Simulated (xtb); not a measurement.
# CH6BNOSi (SMILES NB1OC[SiH2]1): GFN2-xTB

Wanted: a geometry optimisation of CH6BNOSi. 

The calculation is run with xtb 6.7.1.

5 further runs of the same task are left out: 3 that didn't finish, 2 set aside as unsound or not needed.

## (1) The system as given

CH6BNOSi: 11 atoms, total charge 0, spin state singlet. As SMILES, `NB1OC[SiH2]1`. Geometry: a rough force-field guess. The run starts from this shape.

Bond lengths: N1–B2 1.459 Å, B2–O3 1.493 Å, O3–C4 1.426 Å, B2–Si5 1.956 Å, C4–Si5 1.819 Å, N1–H6 1.071 Å, N1–H7 1.081 Å, C4–H8 1.125 Å, C4–H9 1.041 Å, Si5–H10 1.500 Å, Si5–H11 1.470 Å. Some angles: N1–B2–O3 132.8°, N1–B2–Si5 129.7°, O3–B2–Si5 87.4°, B2–O3–C4 103.1°, O3–C4–Si5 95.0°, B2–Si5–C4 74.5°, B2–N1–H6 110.1°, B2–N1–H7 107.1°, O3–C4–H8 106.8°, O3–C4–H9 114.6°.

## (2) A geometry optimisation at GFN2-xTB

.CHRG

```
0
```

.UHF

```
0
```

mol.xyz

```xyz
11
start
N     -1.59870000     1.26870000     0.67840000
B     -0.30910000     0.69110000     0.31310000
O      0.52380000     0.76820000    -0.92350000
C      1.10420000    -0.53190000    -1.00420000
Si     0.34910000    -1.13770000     0.53590000
H     -1.46120000     2.05540000     1.39260000
H     -1.95670000     1.81760000    -0.18150000
H      0.62720000    -1.04630000    -1.88350000
H      2.14420000    -0.54560000    -0.96060000
H      1.34970000    -1.24520000     1.64840000
H     -0.70710000    -2.15140000     0.40540000
```

Launch:

```
xtb mol.xyz --json --gfn 2 -o | tee mol.out
```

The log of the run:

```text
* xtb version 6.7.1
[...]
          :  # basis functions                  32          :
[...]
          :  # electrons                        28          :
[...]
          :  Hamiltonian                  GFN2-xTB          :
[...]
          :  net charge                          0          :
          :  unpaired electrons                  0          :
[...]
   *** convergence criteria satisfied after 13 iterations ***
[...]
   *** GEOMETRY OPTIMIZATION CONVERGED AFTER 23 ITERATIONS ***
[...]
   *** convergence criteria satisfied after 3 iterations ***
[...]
         ::                     SUMMARY                     ::
         :::::::::::::::::::::::::::::::::::::::::::::::::::::
         :: total energy             -15.163759602506 Eh    ::
         :: gradient norm              0.000356444248 Eh/a0 ::
         :: HOMO-LUMO gap              4.228407818213 eV    ::
         ::.................................................::
         :: SCC energy               -15.309664028537 Eh    ::
         :: -> isotropic ES            0.064946678771 Eh    ::
         :: -> anisotropic ES          0.000135571440 Eh    ::
         :: -> anisotropic XC          0.000964753538 Eh    ::
         :: -> dispersion             -0.005858122691 Eh    ::
         :: repulsion energy           0.145904426031 Eh    ::
         :: add. restraining           0.000000000000 Eh    ::
         :: total charge               0.000000000000 e     ::
         :::::::::::::::::::::::::::::::::::::::::::::::::::::
[...]
        14        2.0000           -0.3592492              -9.7757 (HOMO)
        15                         -0.2038580              -5.5473 (LUMO)
[...]
     #   Z          covCN         q      C6AA      α(0)
     1   7          2.561    -0.353    29.106     8.012
     2   5          2.725     0.291    17.124     6.933
     3   8          1.710    -0.395    20.728     6.147
     4   6          3.725    -0.045    21.492     6.619
     5  14          3.713     0.380   100.117    19.159
     6   1          0.861     0.156     1.359     1.826
     7   1          0.860     0.168     1.283     1.774
     8   1          0.924     0.002     3.021     2.718
     9   1          0.924     0.002     3.022     2.719
    10   1          0.916    -0.103     5.688     3.730
    11   1          0.916    -0.104     5.690     3.731
[...]
molecular dipole:
                 x           y           z       tot (Debye)
 q only:       -0.636      -0.027       1.026
   full:       -0.570       0.337       0.561       2.207
molecular quadrupole (traceless):
[...]
          | TOTAL ENERGY              -15.163759602506 Eh   |
          | GRADIENT NORM               0.000356444248 Eh/α |
          | HOMO-LUMO GAP               4.228407818213 eV   |
           -------------------------------------------------
[...]
```

Standard error:

```text
normal termination of xtb
```

It also wrote xtbopt.xyz:

```text
11
 energy: -15.163759602506 gnorm: 0.000356444248 xtb: 6.7.1 (unknown-commit)
N           -1.34961575302134        1.60916532756989        0.53684404818187
B           -0.46875166172726        0.60081230401069        0.15018144034939
O            0.24045173662735        0.66115175632600       -1.02568470390628
C            0.99817852769921       -0.57000121803376       -1.00112861786543
Si           0.27529443403082       -1.13966763786835        0.70237143828172
H           -1.88984287740654        1.60865000929437        1.38216015643614
H           -1.49863369671729        2.42351512567390       -0.03502401031006
H            0.74251271714909       -1.15686325284832       -1.88573466561688
H            2.06216434761637       -0.32846324602012       -1.04752706538357
H            1.35724026666781       -1.32840367206734        1.68039865789799
H           -0.40359804091828       -2.43699549603702        0.56364332193519
```

It took 0.18 s on 1 thread of Arm Neoverse N1, shared host.

Step by step:

```
step  energy from the first frame kept (eV)
   0                                 0.0000
   1                                -0.8489
   2                                -1.2239
   3                                -1.3477
   4                                -1.4002
   5                                -1.4886
   6                                -1.5294
   7                                -1.5655
   8                                -1.5879
   9                                -1.5968
  10                                -1.6009
  11                                -1.6030
  12                                -1.6081
  13                                -1.6133
  14                                -1.6186
  15                                -1.6228
  16                                -1.6250
  17                                -1.6263
  18                                -1.6269
  19                                -1.6274
  20                                -1.6278
  21                                -1.6280
  22                                -1.6280
```

After the run. Bond lengths: N1–B2 1.394 Å, B2–O3 1.375 Å, O3–C4 1.446 Å, B2–Si5 1.972 Å, C4–Si5 1.936 Å, N1–H6 1.003 Å, N1–H7 1.006 Å, C4–H8 1.092 Å, C4–H9 1.092 Å, Si5–H10 1.471 Å, Si5–H11 1.471 Å. Some angles: N1–B2–O3 122.1°, N1–B2–Si5 143.1°, O3–B2–Si5 94.8°, B2–O3–C4 102.6°, O3–C4–Si5 94.0°, B2–Si5–C4 68.6°, B2–N1–H6 125.0°, B2–N1–H7 121.4°, O3–C4–H8 108.7°, O3–C4–H9 108.8°.

## (3) Summary of results

At GFN2-xTB:

| quantity | value |
| --- | --- |
| total energy at the end | -15.16376 Eh |
| dipole moment | 2.21 D |
| HOMO energy | -9.78 eV |
| LUMO energy | -5.55 eV |
| HOMO–LUMO gap | 4.23 eV |
| dispersion energy | -15.38 kJ/mol |
| mean polarisability (D4 model) | 63.4 bohr³ |

**Reading.** At the final geometry: Bond lengths: N1–B2 1.394 Å, B2–O3 1.375 Å, O3–C4 1.446 Å, B2–Si5 1.972 Å, C4–Si5 1.936 Å, N1–H6 1.003 Å, N1–H7 1.006 Å, C4–H8 1.092 Å, C4–H9 1.092 Å, Si5–H10 1.471 Å, Si5–H11 1.471 Å. Some angles: N1–B2–O3 122.1°, N1–B2–Si5 143.1°, O3–B2–Si5 94.8°, B2–O3–C4 102.6°, O3–C4–Si5 94.0°, B2–Si5–C4 68.6°, B2–N1–H6 125.0°, B2–N1–H7 121.4°, O3–C4–H8 108.7°, O3–C4–H9 108.8°. The optimisation took 23 steps and changed the energy by -1.628 eV.
